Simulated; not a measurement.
# AlBO3: the cell at several levels of theory, part 2 of 2

The system is AlBO3, beta-gallia host, a generated structure that needn't be the ground state.

Plane waves. The steps go on from the part before.

## Step 3: r2SCAN: cell and atoms

It starts from the cell of step 2.

Input file input.yaml:

```yaml
crystal:
  lattice:
    - [5.7722775939, -1.3402976286, 0.1868007967]
    - [5.7722775939, 1.3402976286, 0.1868007967]
    - [-1.1292883913, 0.0, 4.9611247876]
  atoms:
    - { symbol: Al, position: [0.3522639665, 0.3522639665, 0.691343899] }
    - { symbol: Al, position: [0.6477360335, 0.6477360335, 0.308656101] }
    - { symbol: B, position: [0.9088642457, 0.9088642457, 0.2050161105] }
    - { symbol: B, position: [0.0911357543, 0.0911357543, 0.7949838895] }
    - { symbol: O, position: [0.5205731277, 0.5205731277, 0.7506410991] }
    - { symbol: O, position: [0.4794268723, 0.4794268723, 0.2493589009] }
    - { symbol: O, position: [0.8314846785, 0.8314846785, 0.4164935582] }
    - { symbol: O, position: [0.1685153215, 0.1685153215, 0.5835064418] }
    - { symbol: O, position: [0.1525405846, 0.1525405846, 0.0693815556] }
    - { symbol: O, position: [0.8474594154, 0.8474594154, 0.9306184444] }
kpoints:
  mp_grid: { grid: [8, 8, 6] }
hamiltonian:
  xc: r2scan
scf:
  occupations: { method: fermi_dirac, width: 0.02 }
relax:
  f_tol: 0.005
  cell: {}
```

Command:

```bash
> dft run input.yaml --threads 4 --pin off --max-ram 6451MiB --backend cpu --events-out ev --progress --plain --runs-dir out
```

The program printed:

```text
Warning: RAYON_NUM_THREADS=4 ignored (pool sized by the plan → 4); use --threads N
basis.fft_grid_basis auto: the FFT boxes are laid along the combinations [[1, -1, 0], [0, 1, 0], [0, 0, 1]] of the cell's own vectors, 2.681, 5.929 and 5.088 Å long. The dense box has 20×45×40 points. Along the cell's own vectors, as sized, it would have 45×45×40, 2.25 times as many. Of the 4 symmetry operations that the crystal satisfies within crystal.symmetry.tolerance (time reversal apart; of a slab, those that keep its plane) the dense box along the cell's own vectors carries 4, and the one as laid loses 2 of those. basis.fft_grid_basis: typed keeps the cell's own vectors: state it where this run's energies or levels are differenced outside the engine with another run's, or held beside a run that keeps those vectors.
Engine: dft, aarch64-unknown-linux-gnu
Pseudopotentials: kind: paw
Pseudopotential: Al, paw, valence charge 3, recommended cutoff 500 eV (meta_gga), Al.paw
Pseudopotential: B, paw, valence charge 3, recommended cutoff 500 eV (meta_gga), B.paw
Pseudopotential: O, paw, valence charge 6, recommended cutoff 500 eV (meta_gga), O.paw
Functional definition: r2SCAN
  parameter k0 = 0.174
  parameter k1 = 0.065
  parameter a1 = 4.9479
  exchange = r2scan_x(k0 = k0, k1 = k1, a1 = a1)
  correlation = r2scan_c
Crystal: 10 atoms, lattice volume = 77.330 Å³
Basis set: ecut = 500 eV, 1957 PW (Γ), FFT grids on a1−a2, a2, a3, exchange–correlation on 80×180×160 points (64 copies of the dense FFT grid, shifted against one another)
Bands: 34, of which v1, the nominal top of the filled ones, is band 24 counted from 1 (23 counted from 0)
Symmetry: 4 space group operations
Space group: C2/m (ITA 12), of the structure as read, at distance tolerance 4.3e-5 Å
k-points: 114 of 384
Non-local potential: Al, projectors of the file, l = 0: 2, l = 1: 2, l = 2: 1
Non-local potential: B, projectors of the file, l = 0: 2, l = 1: 2, l = 2: 1
Non-local potential: O, projectors of the file, l = 0: 2, l = 1: 2, l = 2: 1
PAW form: soft (Blöchl's): semilocal exchange-correlation on the pseudo side does not see the compensation charge
PAW frozen core: Al, regenerated for the run's functional (the file was generated under x = pbe(κ = 0.804, μ = 0.2195149727645171), c = pbe(β = 0.06672455060314922))
PAW frozen core: B, regenerated for the run's functional (the file was generated under x = pbe(κ = 0.804, μ = 0.2195149727645171), c = pbe(β = 0.06672455060314922))
PAW frozen core: O, regenerated for the run's functional (the file was generated under x = pbe(κ = 0.804, μ = 0.2195149727645171), c = pbe(β = 0.06672455060314922))
PAW one-centre angular grid: Al, 302 points (default); XC on 160 Gauss nodes
PAW one-centre angular grid: B, 302 points (default); XC on 160 Gauss nodes
PAW one-centre angular grid: O, 302 points (default); XC on 160 Gauss nodes
Initial density: superposition of atomic densities (neutral atoms: chi_scale 0, normalization atom), corrected by the library's trained network
Initial wavefunctions: pseudopotential atomic-orbital guess
Functional: x = r2scan, c = r2scan; τ floored in thin density (d = 2e-4 eV/Å³)
SCF iter   1: F=—  HF=-4818.092181 eV  |F-HF|=—  |Δ(HF+E_count)|=         —  Δρ=1.10e-2  dr2=8.49e-2  dr2_τ=8.20e-1  ethr=1.77e-3  ⟨swp⟩=7.2  Hψ=19695  notcnv=0  defer=19
preconditioner: auto → Resta (q_TF=auto, 2.520 Å⁻¹)  ε∞=3.2  [insulator: Δε(μ)=6.926 eV  Ē_g=19.572 eV  σ=0.020 eV  W_gap=1.00  n_scr=18 (ndim 8)  ℏωp=29.3 eV  f_vac=0.000  D(μ)=0.00/eV (n_scr^D=0)  ε∞_Penn≈3.2]
SCF iter   2: F=—  HF=-4818.539763 eV  |F-HF|=—  |Δ(HF+E_count)|=   4.48e-1  Δρ=6.72e-3  dr2=2.37e-2  dr2_τ=1.62e-3  ethr=1.77e-4  ⟨swp⟩=3.0  Hψ=8826  notcnv=0  defer=489
SCF iter   3: F=—  HF=-4818.537931 eV  |F-HF|=—  |Δ(HF+E_count)|=   1.83e-3  Δρ=1.54e-3  dr2=1.14e-3  dr2_τ=2.71e-4  ethr=4.94e-5  ⟨swp⟩=2.4  Hψ=6154  notcnv=0  defer=375
automatic band count: iteration 3 solves 33 bands in place of 34: the levels show a gap, and the empty bands left out lie too high to hold charge; the band table lists the bands solved (type scf.n_extra_bands for more)
SCF iter   4: F=—  HF=-4818.537808 eV  |F-HF|=—  |Δ(HF+E_count)|=   1.23e-4  Δρ=6.70e-4  dr2=2.31e-4  dr2_τ=5.71e-5  ethr=2.37e-6  ⟨swp⟩=2.0  Hψ=6542  notcnv=0  defer=375
SCF iter   5: F=—  HF=-4818.537756 eV  |F-HF|=—  |Δ(HF+E_count)|=   5.27e-5  Δρ=1.30e-4  dr2=9.87e-6  dr2_τ=8.24e-7  ethr=4.81e-7  ⟨swp⟩=2.0  Hψ=5537  notcnv=0  defer=375
SCF iter   6: F=—  HF=-4818.537755 eV  |F-HF|=—  |Δ(HF+E_count)|=   5.44e-8  Δρ=4.52e-5  dr2=1.31e-6  dr2_τ=8.30e-8  ethr=2.06e-8  ⟨swp⟩=2.0  Hψ=6109  notcnv=0  defer=375
SCF iter   7: F=-4818.537755 eV  HF=-4818.537755 eV  |F-HF|=7.80e-9  |Δ(HF+E_count)|=   1.31e-7  Δρ=9.02e-6  dr2=3.57e-8  dr2_τ=6.13e-9  ethr=2.08e-10  ⟨swp⟩=3.0  Hψ=15156  notcnv=0
SCF 1 converged in 7 iterations: F = -4818.537755 eV  dr2 = 3.57e-8
relax step   1: F+E_penalty+E_count = -4818.53775537 eV  Δ(F+E_penalty+E_count) = +0.000e0 eV  max|allowed force component| = 1.617e-1 eV/Å  Δτ_max = 0.0000 Å  P = -7.295 GPa  Ω = 77.330 Å³  (7 SCF iters, dr2 threshold 1.00e-7 eV, accepted)
Crystal: 10 atoms, lattice volume = 76.194 Å³
Basis set: ecut = 500 eV, 1931 PW (Γ), FFT grids on a1−a2, a2, a3, exchange–correlation on 80×180×160 points (64 copies of the dense FFT grid, shifted against one another)
Initial density: handed on by an earlier stage of this run
Initial wavefunctions: those handed on with the density
iter 1 solved again at ethr=1.16e-5 eV; its pass at ethr=3.10e-3 eV (dr2=5.58e-3 eV) is discarded
SCF iter   1: F=—  HF=-4818.572495 eV  |F-HF|=—  |Δ(HF+E_count)|=         —  Δρ=3.00e-3  dr2=5.63e-3  dr2_τ=1.52e-2  ethr=1.16e-5  ⟨swp⟩=1.9  Hψ=17940  notcnv=0
automatic band count: iteration 1 solves 28 bands in place of 34: the levels show a gap, and the empty bands left out lie too high to hold charge; the band table lists the bands solved (type scf.n_extra_bands for more)
preconditioner: auto → none  [insulator: Δε(μ)=7.068 eV  Ē_g=17.925 eV  σ=0.020 eV  W_gap=1.00  n_scr=16 (ndim 8)  ℏωp=29.5 eV  f_vac=0.000  D(μ)=0.00/eV (n_scr^D=0)  ε∞_Penn≈3.7]
SCF iter   2: F=—  HF=-4818.576051 eV  |F-HF|=—  |Δ(HF+E_count)|=   3.56e-3  Δρ=1.12e-3  dr2=4.75e-4  dr2_τ=1.66e-4  ethr=1.16e-5  ⟨swp⟩=2.1  Hψ=6313  notcnv=0
SCF iter   3: F=—  HF=-4818.576056 eV  |F-HF|=—  |Δ(HF+E_count)|=   4.80e-6  Δρ=4.60e-4  dr2=9.89e-5  dr2_τ=1.01e-5  ethr=9.90e-7  ⟨swp⟩=2.0  Hψ=5102  notcnv=0
SCF iter   4: F=—  HF=-4818.576066 eV  |F-HF|=—  |Δ(HF+E_count)|=   1.01e-5  Δρ=1.87e-4  dr2=2.34e-5  dr2_τ=3.44e-6  ethr=2.06e-7  ⟨swp⟩=2.1  Hψ=5465  notcnv=0
SCF iter   5: F=-4818.576060 eV  HF=-4818.576060 eV  |F-HF|=1.53e-7  |Δ(HF+E_count)|=   5.79e-6  Δρ=4.52e-5  dr2=6.11e-7  dr2_τ=1.16e-7  ethr=2.08e-9  ⟨swp⟩=3.8  Hψ=14643  notcnv=0
SCF 2 converged in 5 iterations: F = -4818.576060 eV  dr2 = 6.11e-7
relax step   2: F+E_penalty+E_count = -4818.57605989 eV  Δ(F+E_penalty+E_count) = -3.830e-2 eV  max|allowed force component| = 1.209e-1 eV/Å  Δτ_max = 0.0073 Å  P = -3.646 GPa  Ω = 76.194 Å³  energy of the carried Pulay correction = +7.033e-4 eV  (5 SCF iters, dr2 threshold 1.00e-6 eV, accepted)
Crystal: 10 atoms, lattice volume = 75.056 Å³
Basis set: ecut = 500 eV, 1917 PW (Γ), FFT grids on a1−a2, a2, a3, exchange–correlation on 80×180×160 points (64 copies of the dense FFT grid, shifted against one another)
iter 1 solved again at ethr=1.25e-5 eV; its pass at ethr=3.10e-3 eV (dr2=5.99e-3 eV) is discarded
SCF iter   1: F=—  HF=-4818.586796 eV  |F-HF|=—  |Δ(HF+E_count)|=         —  Δρ=3.08e-3  dr2=6.09e-3  dr2_τ=1.52e-2  ethr=1.25e-5  ⟨swp⟩=2.3  Hψ=18171  notcnv=0
automatic band count: iteration 1 solves 28 bands in place of 34: the levels show a gap, and the empty bands left out lie too high to hold charge; the band table lists the bands solved (type scf.n_extra_bands for more)
preconditioner: auto → none  [insulator: Δε(μ)=7.176 eV  Ē_g=18.116 eV  σ=0.020 eV  W_gap=1.00  n_scr=16 (ndim 8)  ℏωp=29.7 eV  f_vac=0.000  D(μ)=0.00/eV (n_scr^D=0)  ε∞_Penn≈3.7]
SCF iter   2: F=—  HF=-4818.590211 eV  |F-HF|=—  |Δ(HF+E_count)|=   3.42e-3  Δρ=1.15e-3  dr2=4.95e-4  dr2_τ=1.66e-4  ethr=1.25e-5  ⟨swp⟩=2.3  Hψ=6320  notcnv=0
SCF iter   3: F=—  HF=-4818.590217 eV  |F-HF|=—  |Δ(HF+E_count)|=   5.57e-6  Δρ=4.65e-4  dr2=9.66e-5  dr2_τ=9.67e-6  ethr=1.03e-6  ⟨swp⟩=2.0  Hψ=5075  notcnv=0
SCF iter   4: F=—  HF=-4818.590230 eV  |F-HF|=—  |Δ(HF+E_count)|=   1.29e-5  Δρ=1.86e-4  dr2=2.37e-5  dr2_τ=3.11e-6  ethr=2.01e-7  ⟨swp⟩=2.1  Hψ=5398  notcnv=0
SCF iter   5: F=-4818.590223 eV  HF=-4818.590224 eV  |F-HF|=1.92e-7  |Δ(HF+E_count)|=   5.87e-6  Δρ=4.61e-5  dr2=6.48e-7  dr2_τ=1.31e-7  ethr=2.08e-9  ⟨swp⟩=3.9  Hψ=14757  notcnv=0
SCF 3 converged in 5 iterations: F = -4818.590223 eV  dr2 = 6.48e-7
relax step   3: F+E_penalty+E_count = -4818.59022349 eV  Δ(F+E_penalty+E_count) = -1.416e-2 eV  max|allowed force component| = 3.701e-2 eV/Å  Δτ_max = 0.0073 Å  P = +0.238 GPa  Ω = 75.056 Å³  energy of the carried Pulay correction = +1.419e-3 eV  (5 SCF iters, dr2 threshold 1.00e-6 eV, accepted)
[... 9 lines left out ...]
relax step   4: F+E_penalty+E_count = -4818.59058660 eV  Δ(F+E_penalty+E_count) = -3.631e-4 eV  max|allowed force component| = 3.724e-2 eV/Å  Δτ_max = 0.0020 Å  P = +0.083 GPa  Ω = 75.083 Å³  energy of the carried Pulay correction = +1.402e-3 eV  (4 SCF iters, dr2 threshold 8.10e-7 eV, accepted)
[... 10 lines left out ...]
relax step   5: F+E_penalty+E_count = -4818.59050221 eV  Δ(F+E_penalty+E_count) = +8.439e-5 eV  max|allowed force component| = 8.093e-2 eV/Å  Δτ_max = 0.0030 Å  P = +0.038 GPa  Ω = 75.087 Å³  energy of the carried Pulay correction = +1.399e-3 eV  (5 SCF iters, dr2 threshold 8.67e-8 eV, rejected (line search))
[... 13 lines left out ...]
relax step   6: F+E_penalty+E_count = -4818.59074192 eV  Δ(F+E_penalty+E_count) = -1.553e-4 eV  max|allowed force component| = 2.151e-2 eV/Å  Δτ_max = 0.0015 Å  P = +0.014 GPa  Ω = 75.093 Å³  energy of the carried Pulay correction = +1.396e-3 eV  (7 SCF iters, accepted)
[... 11 lines left out ...]
relax step   7: F+E_penalty+E_count = -4818.59089324 eV  Δ(F+E_penalty+E_count) = -1.513e-4 eV  max|allowed force component| = 2.906e-3 eV/Å  Δτ_max = 0.0031 Å  P = -0.000 GPa  Ω = 75.072 Å³  energy of the carried Pulay correction = +1.409e-3 eV  (5 SCF iters, dr2 threshold 3.68e-8 eV, accepted)
Initial wavefunctions: pseudopotential atomic-orbital guess (no wavefunctions were taken with the density)
iter 1 solved again at ethr=3.82e-8 eV; its pass at ethr=3.10e-3 eV (dr2=1.83e-5 eV) is discarded
SCF iter   1: F=—  HF=-4818.589336 eV  |F-HF|=—  |Δ(HF+E_count)|=         —  Δρ=1.08e-4  dr2=8.35e-7  dr2_τ=3.39e-6  ethr=3.82e-8  ⟨swp⟩=3.5  Hψ=31779  notcnv=0
preconditioner: auto → none  [insulator: Δε(μ)=7.156 eV  Ē_g=19.861 eV  σ=0.020 eV  W_gap=1.00  n_scr=16 (ndim 8)  ℏωp=29.7 eV  f_vac=0.000  D(μ)=0.00/eV (n_scr^D=0)  ε∞_Penn≈3.2]
SCF iter   2: F=—  HF=-4818.589337 eV  |F-HF|=—  |Δ(HF+E_count)|=   1.13e-6  Δρ=5.39e-5  dr2=2.16e-7  dr2_τ=2.68e-7  ethr=1.74e-9  ⟨swp⟩=2.5  Hψ=6595  notcnv=0
SCF iter   3: F=—  HF=-4818.589337 eV  |F-HF|=—  |Δ(HF+E_count)|=   4.54e-7  Δρ=1.09e-5  dr2=5.68e-8  dr2_τ=8.44e-9  ethr=4.49e-10  ⟨swp⟩=2.0  Hψ=6344  notcnv=0
SCF iter   4: F=—  HF=-4818.589337 eV  |F-HF|=—  |Δ(HF+E_count)|=   1.55e-8  Δρ=1.39e-6  dr2=7.01e-10  dr2_τ=1.99e-10  ethr=1.18e-10  ⟨swp⟩=2.0  Hψ=5886  notcnv=0
SCF iter   5: F=—  HF=-4818.589337 eV  |F-HF|=—  |Δ(HF+E_count)|=  4.61e-10  Δρ=7.11e-7  dr2=2.13e-10  dr2_τ=5.70e-11  ethr=1.00e-12  ⟨swp⟩=5.0  Hψ=14055  notcnv=0
SCF iter   6: F=-4818.589337 eV  HF=-4818.589337 eV  |F-HF|=1.00e-11  |Δ(HF+E_count)|=  1.46e-11  Δρ=2.20e-7  dr2=1.54e-11  dr2_τ=4.44e-12  ethr=1.00e-12  ⟨swp⟩=4.7  Hψ=11995  notcnv=0
SCF 8 converged in 6 iterations: F = -4818.589337 eV  dr2 = 1.54e-11
relax step   8: F+E_penalty+E_count = -4818.58933740 eV  Δ(F+E_penalty+E_count) = +1.556e-3 eV  max|allowed force component| = 2.962e-3 eV/Å  Δτ_max = 0.0000 Å  P = +0.027 GPa  Ω = 75.072 Å³  stress off target by 3.98e-2 GPa  SCF on the basis re-selected at this cell (its energy is not comparable with the rows above)  (6 SCF iters)
basis re-selected at this cell: Δ(F+E_penalty+E_count) = +1.556e-3 eV, ΔP = +0.027 GPa vs the last step (what re-selecting the basis moved, of the pressure what is left beyond the Pulay correction that the steps carried, after the strain that the cell walked since its last selection, with what the two solves' SCF thresholds leave and, on support functions, any second-order correction that the steps lacked; it is no measure of the basis error at this ecutwfc). This SCF's stress stands 3.98e-2 GPa from its target on what of the cell is left free (relax.cell.stress_tol is 5.00e-2 GPa) and its largest allowed force component is 2.96e-3 eV/Å (relax.f_tol is 5.00e-3 eV/Å): within both
SCF converged after 6 iterations
Free energy (F): -4818.589337 eV
Harris-Foulkes:  -4818.589337 eV  (|F-HF|=1.00e-11)
Internal energy: -4818.589337 eV  (E = F + TS)
E sigma→0 (E₀):  -4818.589337 eV
Fermi energy:    11.781567 eV
--- Per-component energies (eV) ---
  E_band       = -0.017253
  E_kinetic    = 1231.624099
  E_local      = -1991.784015  (includes V_loc(G=0)·N_el)
  E_nonlocal   = 323.876107
  E_hartree    = 709.329111
  E_xc         = -583.536040
  E_vxc        = -789.090766  (∫ρ·V_xc dr)
  E_paw        = -2071.822028  (= ΣΔE_a)
  E_vpaw       = -241.358170  (= ΣTr[D̂ρ^β])
  E_aug_tail   = 0.006373  (compensation charges beyond the density's cutoff)
  E_vtau       = 48.050738  (kinetic-family band-sum trace: ∫τ·v_τ [+ j·A + Jᵃ·Aᵃ] dr)
  E_ewald      = -2435.934198
  E_core_change = -0.348746  (= ΣΔE_core)
  E_smearing   = -0.000000  (= −TS)
  E_closure    = 0.000000  (closes the sum)
  Σ components = -4818.589337   (vs F -4818.589337, Δ=0.00e0)
--- Forces (eV/Å), atoms counted from 1 ---
  atom   1  Al    -0.00093621     0.00000000     0.00139497
  atom   2  Al     0.00093621    -0.00000000    -0.00139497
  atom   3  B      0.00296173    -0.00000000     0.00043791
  atom   4  B     -0.00296173     0.00000000    -0.00043791
  atom   5  O      0.00039147     0.00000000    -0.00217821
  atom   6  O     -0.00039147    -0.00000000     0.00217821
  atom   7  O     -0.00136108     0.00000000     0.00196295
  atom   8  O      0.00136108    -0.00000000    -0.00196295
  atom   9  O     -0.00018344    -0.00000000     0.00238066
  atom  10  O      0.00018344     0.00000000    -0.00238066
  max |Σ_I F_I| component: 0.00e0 eV/Å
--- Stress (GPa, compression-positive) ---
        0.031488       0.000000       0.013132
        0.000000       0.030773      -0.000000
        0.013096      -0.000000       0.019202
  P = ⅓ Tr σ = 0.0272 GPa (0.272 kbar)
--- Relaxed structure (7 steps of the walk, 6 accepted, 1 SCFs on fresh bases) ---
  F+E_penalty+E_count = -4818.58933740 eV   max|allowed force component| = 2.962e-3 eV/Å   (the final SCF, on the basis selected at the relaxed cell)
  cell:  # Å, volume = 75.0718 Å³
    - [5.693154478270172, -1.3291521085542892, 0.17490674339549994]
    - [5.693154478270172, 1.3291521085542892, 0.17490674339549994]
    - [-1.1228924193965688, 9.160506023170577e-18, 4.9259301196153285]
  atoms:
    - { symbol: Al, position: [0.35100689151716336, 0.35100689151716336, 0.6916972262278507] }
    - { symbol: Al, position: [0.6489931084828365, 0.6489931084828365, 0.30830277377214943] }
    - { symbol: B, position: [0.9090248063543559, 0.9090248063543559, 0.20529157387977431] }
    - { symbol: B, position: [0.09097519364564441, 0.09097519364564442, 0.7947084261202257] }
    - { symbol: O, position: [0.5197017148316004, 0.5197017148316004, 0.7503552697111233] }
    - { symbol: O, position: [0.48029828516839956, 0.48029828516839956, 0.24964473028887668] }
    - { symbol: O, position: [0.8312272198371892, 0.8312272198371892, 0.4167464085233318] }
    - { symbol: O, position: [0.16877278016281083, 0.16877278016281083, 0.5832535914766681] }
    - { symbol: O, position: [0.15305881773844537, 0.15305881773844537, 0.06924879428844827] }
    - { symbol: O, position: [0.8469411822615547, 0.8469411822615547, 0.9307512057115517] }
```

Run time: 61 s. Hardware: 4 threads of Arm Neoverse V1, shared host; peak memory 0.73 GiB.

The steps:

```
step  energy change (meV/atom)  largest force (eV/Å)  pressure (GPa)  volume (Å³/atom)
   1                       0.0                0.1617           -7.30             7.733
   2                      -3.8                0.1209           -3.65             7.619
   3                      -5.2                0.0370            0.24             7.506
   4                      -5.3                0.0372            0.08             7.508
  5*                      -5.3                0.0809            0.04             7.509
   6                      -5.3                0.0215            0.01             7.509
   7                      -5.3                0.0029            0.00             7.507
   8                      -5.2                0.0030            0.03             7.507
```

A star marks a trial step that the optimiser took back.

Step 8 solves the same cell on a plane-wave basis chosen anew, so the energy can jump there without a move.

The table lists every geometry solved, with passes on a fresh basis, whose energies don't compare exactly with the rows above.

|  | before | after | change |
| --- | --- | --- | --- |
| a (Å) | 11.551 | 11.392 | -1.38 % |
| b (Å) | 2.681 | 2.658 | -0.83 % |
| c (Å) | 5.088 | 5.052 | -0.70 % |
| β (°) | 100.970 | 101.082 | +0.11 % |
| volume (Å³/atom) | 7.733 | 7.507 | -2.92 % |
| shortest distance (Å) | 1.441 | 1.431 | -0.69 % |
| space group | C2/m | C2/m | same |

## Step 4: The cells side by side

The summary covers parts 1 to 2.

| level | a (Å) | b (Å) | c (Å) | β (°) | volume (Å³/atom) | space group | SCF geometries |
| --- | --- | --- | --- | --- | --- | --- | --- |
| PBE | 11.551 | 2.681 | 5.088 | 100.970 | 7.733 | C2/m | 14 |
| r2SCAN | 11.392 | 2.658 | 5.052 | 101.082 | 7.507 | C2/m | 8 |

In words: From the start to the first minimum the volume moved by -13.8 %. The volume runs from r2SCAN (least) to PBE (most), a spread of 3.0 %, or 1.0 % in length if all axes shared it alike. The meshes differ: PBE 8×8×4, r2SCAN 8×8×6.
